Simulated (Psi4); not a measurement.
# U-r2SCAN/def2-QZVPPD (density fitting, core potential, sweep point 7) run of SnH2F (SMILES [F][SnH2])

Aim: the vertical doublet–quartet gap of SnH2F at U-r2SCAN/def2-QZVPPD (density fitting, core potential, sweep point 7), from 2 runs. 

The calculation is run with Psi4 1.11.

### 1 The system as given

SnH2F has 4 atoms, charge 0, and is taken as a doublet. SMILES: `[F][SnH2]`. The coordinates come from a PBE0-D4/def2-TZVP relaxation.

Bond lengths: F1–Sn2 1.932 Å, Sn2–H3 1.726 Å, Sn2–H4 1.726 Å. Angles: F1–Sn2–H3 103.3°, F1–Sn2–H4 103.3°, H3–Sn2–H4 113.3°.

### 2 A single-point energy at U-r2SCAN/def2-QZVPPD (density fitting, core potential, sweep point 7)

Input file job.py:

```python
import psi4

psi4.set_memory('1600 MB')
psi4.set_num_threads(1)
psi4.core.set_output_file('output.dat', False)

molecule = psi4.geometry("""
0 2
F     -1.552600    -0.190000     0.640700
Sn     0.028300    -0.242200    -0.468300
H      1.184100    -1.054400     0.524100
H      0.395700     1.426200    -0.716700
symmetry c1
""")

psi4.set_options({
    'basis': 'def2-QZVPPD',
    'reference': 'uks',
    'puream': True,
    'scf_type': 'df',
    'dft_radial_points': 99,
    'dft_spherical_points': 590,
    'maxiter': 150,
})

E = psi4.energy('r2scan', molecule=molecule)
print(f'total energy {E:.8f} hartree = {E * 27.211386:.5f} eV')
```

Started as:

```sh
$ python job.py
```

output.dat:

```text
[...]
    !!!  WARNING: ECP capability is in beta. Please check occupations closely.  !!!
[...]
  Running in c1 symmetry.
[...]
  Nuclear repulsion =   71.224961374238049
[...]
  Multiplicity = 2
[...]
  Nalpha       = 17
  Nbeta        = 16
[...]
    Number of basis functions: 220
[...]
   @DF-UKS iter   1:  -315.15370882299351   -1.08803e+00   3.84556e-03 DIIS/ADIIS
[...]
   @DF-UKS iter   9:  -315.42200540026118   -7.59659e-08   4.13061e-07 DIIS
[...]
   @S^2 Observed:                7.539186180E-01
[...]
    Orbital Energies [Eh]
    ---------------------
    Alpha Occupied:
       1A    -24.434751     2A     -5.059985     3A     -3.401622
       4A     -3.399482     5A     -3.396246     6A     -1.094922
       7A     -0.989974     8A     -0.989351     9A     -0.986500
      10A     -0.984987    11A     -0.972443    12A     -0.494146
      13A     -0.365615    14A     -0.356267    15A     -0.344465
      16A     -0.310755    17A     -0.221331
    Alpha Virtual:
      18A     -0.052448    19A     -0.014855    20A      0.006118
      21A      0.031886    22A      0.072392    23A      0.075454
      24A      0.079503    25A      0.084189    26A      0.087704
[...]
  @DF-UKS Final Energy:  -315.42200540026118
   => Energetics <=
    Nuclear Repulsion Energy =             71.2249613742380490
    One-Electron Energy =                -659.3973541863917944
    Two-Electron Energy =                 302.0686638144730978
    DFT Exchange-Correlation Energy =     -29.3182764025805689
    Empirical Dispersion Energy =           0.0000000000000000
    VV10 Nonlocal Energy =                  0.0000000000000000
    Total Energy =                       -315.4220054002611846
[...]
 Multipole Moments:
 ------------------------------------------------------------------------------------
     Multipole            Electronic (a.u.)      Nuclear  (a.u.)        Total (a.u.)
 ------------------------------------------------------------------------------------
 L = 1.  Multiply by 2.5417464519 to convert [e a0] to [Debye]
 Dipole X            :         12.1822400          -11.3966557            0.7855843
 Dipole Y            :         -1.7611885            1.6850364           -0.0761521
 Dipole Z            :        -11.2630896           10.6115281           -0.6515616
 Magnitude           :                                                    1.0234619
[...]
```

Standard output:

```text
total energy -315.42200540 hartree = -8583.06994 eV
```

Wall time 88 s (1 thread of Intel Xeon 6975P-C (Granite Rapids), shared host); peak memory 1.3 GiB.

### 3 The quartet at the same level

Input file calc.py:

```python
import psi4

psi4.set_memory('1600 MB')
psi4.set_num_threads(1)
psi4.set_output_file('output.dat', False)

mol = psi4.geometry("""
0 4
F     -1.552600    -0.190000     0.640700
Sn     0.028300    -0.242200    -0.468300
H      1.184100    -1.054400     0.524100
H      0.395700     1.426200    -0.716700
symmetry c1
""")

psi4.set_options(dict(reference='uks', puream=True, scf_type='df', dft_radial_points=99, dft_spherical_points=590, maxiter=150))

result = psi4.energy("r2scan/def2-QZVPPD")
print(f'r2scan/def2-QZVPPD energy: {result:.10f} Eh')
for k, v in sorted(psi4.core.scalar_variables().items()):
    print(f'{k:45s} {v:18.10f}')
```

Started as:

```sh
$ python calc.py
```

output.dat:

```text
[...]
    !!!  WARNING: ECP capability is in beta. Please check occupations closely.  !!!
[...]
  Running in c1 symmetry.
[...]
  Nuclear repulsion =   71.224961374238049
[...]
  Multiplicity = 4
[...]
  Nalpha       = 18
  Nbeta        = 15
[...]
    Number of basis functions: 220
[...]
   @DF-UKS iter   1:  -314.87374901314519   -8.08069e-01   4.06539e-03 ADIIS/DIIS
[...]
   @DF-UKS iter  13:  -315.19815817883915   -1.52568e-07   6.77233e-07 DIIS
[...]
   @S^2 Observed:                3.763984689E+00
[...]
    Orbital Energies [Eh]
    ---------------------
    Alpha Occupied:
       1A    -24.477942     2A     -5.077529     3A     -3.419698
       4A     -3.418456     5A     -3.411680     6A     -1.133747
       7A     -1.014651     8A     -1.010423     9A     -1.003799
      10A     -1.001983    11A     -0.990350    12A     -0.544020
      13A     -0.425170    14A     -0.408831    15A     -0.380809
      16A     -0.376767    17A     -0.251728    18A     -0.096894
    Alpha Virtual:
      19A     -0.055891    20A     -0.028930    21A     -0.004580
      22A      0.035989    23A      0.040093    24A      0.045024
      25A      0.054368    26A      0.057571    27A      0.063103
[...]
  @DF-UKS Final Energy:  -315.19815817883915
   => Energetics <=
    Nuclear Repulsion Energy =             71.2249613742380490
    One-Electron Energy =                -658.4332954987592075
    Two-Electron Energy =                 301.2460542193074389
    DFT Exchange-Correlation Energy =     -29.2358782736254739
    Empirical Dispersion Energy =           0.0000000000000000
    VV10 Nonlocal Energy =                  0.0000000000000000
    Total Energy =                       -315.1981581788391509
[...]
 Multipole Moments:
 ------------------------------------------------------------------------------------
     Multipole            Electronic (a.u.)      Nuclear  (a.u.)        Total (a.u.)
 ------------------------------------------------------------------------------------
 L = 1.  Multiply by 2.5417464519 to convert [e a0] to [Debye]
 Dipole X            :         11.8357221          -11.3966557            0.4390664
 Dipole Y            :         -1.5716620            1.6850364            0.1133744
 Dipole Z            :        -10.6637750           10.6115281           -0.0522470
 Magnitude           :                                                    0.4564678
[...]
```

Standard output:

```text
r2scan/def2-QZVPPD energy: -315.1981581788 Eh
CURRENT ENERGY                                   -315.1981581788
CURRENT REFERENCE ENERGY                         -315.1981581788
DD SOLVATION ENERGY                                 0.0000000000
DFT FUNCTIONAL TOTAL ENERGY                      -315.1981581788
DFT TOTAL ENERGY                                 -315.1981581788
DFT VV10 ENERGY                                     0.0000000000
DFT XC ENERGY                                     -29.2358782736
GRID ELECTRONS ALPHA                               18.0000004262
GRID ELECTRONS BETA                                15.0000001330
GRID ELECTRONS TOTAL                               33.0000005592
NUCLEAR REPULSION ENERGY                           71.2249613742
ONE-ELECTRON ENERGY                              -658.4332954988
PCM POLARIZATION ENERGY                             0.0000000000
PE ENERGY                                           0.0000000000
SCF ITERATION ENERGY                             -315.1981581788
SCF ITERATIONS                                     13.0000000000
SCF TOTAL ENERGY                                 -315.1981581788
TWO-ELECTRON ENERGY                               301.2460542193
XC GRID RADIAL POINTS                              99.0000000000
XC GRID SPHERICAL POINTS                          590.0000000000
XC GRID TOTAL POINTS                           226478.0000000000
```

Wall time 1.9 min (1 thread of Intel Xeon 6975P-C (Granite Rapids), shared host); peak memory 1.3 GiB.

### 4 Summary of results

Level: U-r2SCAN/def2-QZVPPD (density fitting, core potential, sweep point 7).

| quantity | value |
| --- | --- |
| doublet: total energy | -315.42201 Eh |
| doublet: dipole moment | 2.60 D |
| doublet: HOMO energy (highest over α and β) | -6.02 eV |
| doublet: LUMO energy (lowest over α and β) | -4.15 eV |
| doublet: ⟨S²⟩ | 0.754 |
| quartet: total energy | -315.19816 Eh |
| quartet: dipole moment | 1.16 D |
| quartet: HOMO energy (highest over α and β) | -2.64 eV |
| quartet: ⟨S²⟩ | 3.764 |
| vertical energy of the quartet above the doublet | 6.091 eV |

**Reading.** At this shape the quartet lies 6.09 eV (140 kcal/mol) above the doublet.
